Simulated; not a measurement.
# CdSeS3: from a guess to a relaxed structure

Aim: relax a trial structure of CdSeS3 and see where it ends.

Program: an electronic-structure code. Level of theory: DFT PBE, scalar-relativistic, plane waves, PAW. These are calculated values, not measurements.

## 1. The structure to begin with

It takes space group R-3m (No. 166, trigonal). The conventional cell has a = 6.736 Å, b = 6.736 Å, c = 8.336 Å, α = 90.00°, β = 90.00°, γ = 120.00°. Cd (site symmetry -3m) has 6 S at 2.39 Å as nearest neighbours. Around Se (site symmetry -3m) lie 12 S at 3.37 to 3.39 Å. S (site symmetry 2/m) is surrounded by 2 Cd at 2.39 Å.

Coordinates:

```
CELL_PARAMETERS angstrom
3.36793 1.94448 2.77875
-3.36793 1.94448 2.77875
0.00000 -3.88896 2.77875
ATOMIC_POSITIONS crystal
Cd 0.50000 0.50000 0.50000
Se 0.00000 0.00000 0.00000
S 0.00000 0.50000 0.50000
S 0.50000 0.00000 0.50000
S 0.50000 0.50000 0.00000
```

Recipe of the guess: species swapped into a database cell of FeBiO3 (R-3m, No. 166), with Cd on the Fe sites, Se on the Bi sites and S on the O sites. The dimensions are guesses.

## 2. Probe: one point on a coarse mesh

File input.yaml:

```yaml
crystal:
  lattice:
    - [3.36793384, 1.94447751, 2.77875427]
    - [-3.36793384, 1.94447751, 2.77875427]
    - [0.0, -3.88895502, 2.77875427]
  atoms:
    - { symbol: Cd, position: [0.5, 0.5, 0.5] }
    - { symbol: Se, position: [0.0, 0.0, 0.0] }
    - { symbol: S, position: [0.0, 0.5, 0.5] }
    - { symbol: S, position: [0.5, 0.0, 0.5] }
    - { symbol: S, position: [0.5, 0.5, 0.0] }
basis:
  ecutwfc: 420
kpoints:
  mp_grid: { grid: [6, 6, 6] }
hamiltonian:
  xc: pbe
scf:
  occupations: { method: gaussian, width: 0.1 }
  lower_state_search: "off"
output:
  forces: true
  stress: true
  eigenvalues: true
```

Launch:

```console
$ dft run input.yaml --threads 1 --pin off --max-ram 2560MiB --backend cpu --events-out ev --progress --plain --runs-dir out
```

The log of the run (excerpt; [...] marks lines left out):

```text
[...]
SCF converged after 7 iterations
Free energy (F): -16424.700546 eV
[...]
E sigma→0 (E₀):  -16424.685480 eV
Entropy (-TS):   -0.030132 eV (-6.026 meV/atom)
Fermi energy:    6.998180 eV
[...]
--- Forces (eV/Å), atoms counted from 1 ---
  atom   1  Cd     0.00000000     0.00000000     0.00000000
  atom   2  Se     0.00000000     0.00000000     0.00000000
  atom   3  S     -0.00000000     0.00000000     0.00000000
  atom   4  S      0.00000000     0.00000000     0.00000000
  atom   5  S      0.00000000     0.00000000    -0.00000000
[...]
--- Stress (GPa, compression-positive) ---
        5.527475      -0.000000       0.000000
       -0.000000       5.527475      -0.000000
        0.000000      -0.000000       5.841578
  P = ⅓ Tr σ = 5.6322 GPa (56.322 kbar)
--- Band table (eV; the first three rows and the last of 32) ---
[...]
```

It took 5.5 s on 1 thread of Arm Neoverse V2, shared host; peak memory 0.4 GiB.

The probe gives pressure 5.6 GPa, largest force 0.00 eV/Å, gap on this mesh none (metal). A guess like this is first relaxed loosely on the coarse mesh.

[end of part 1 of 3]
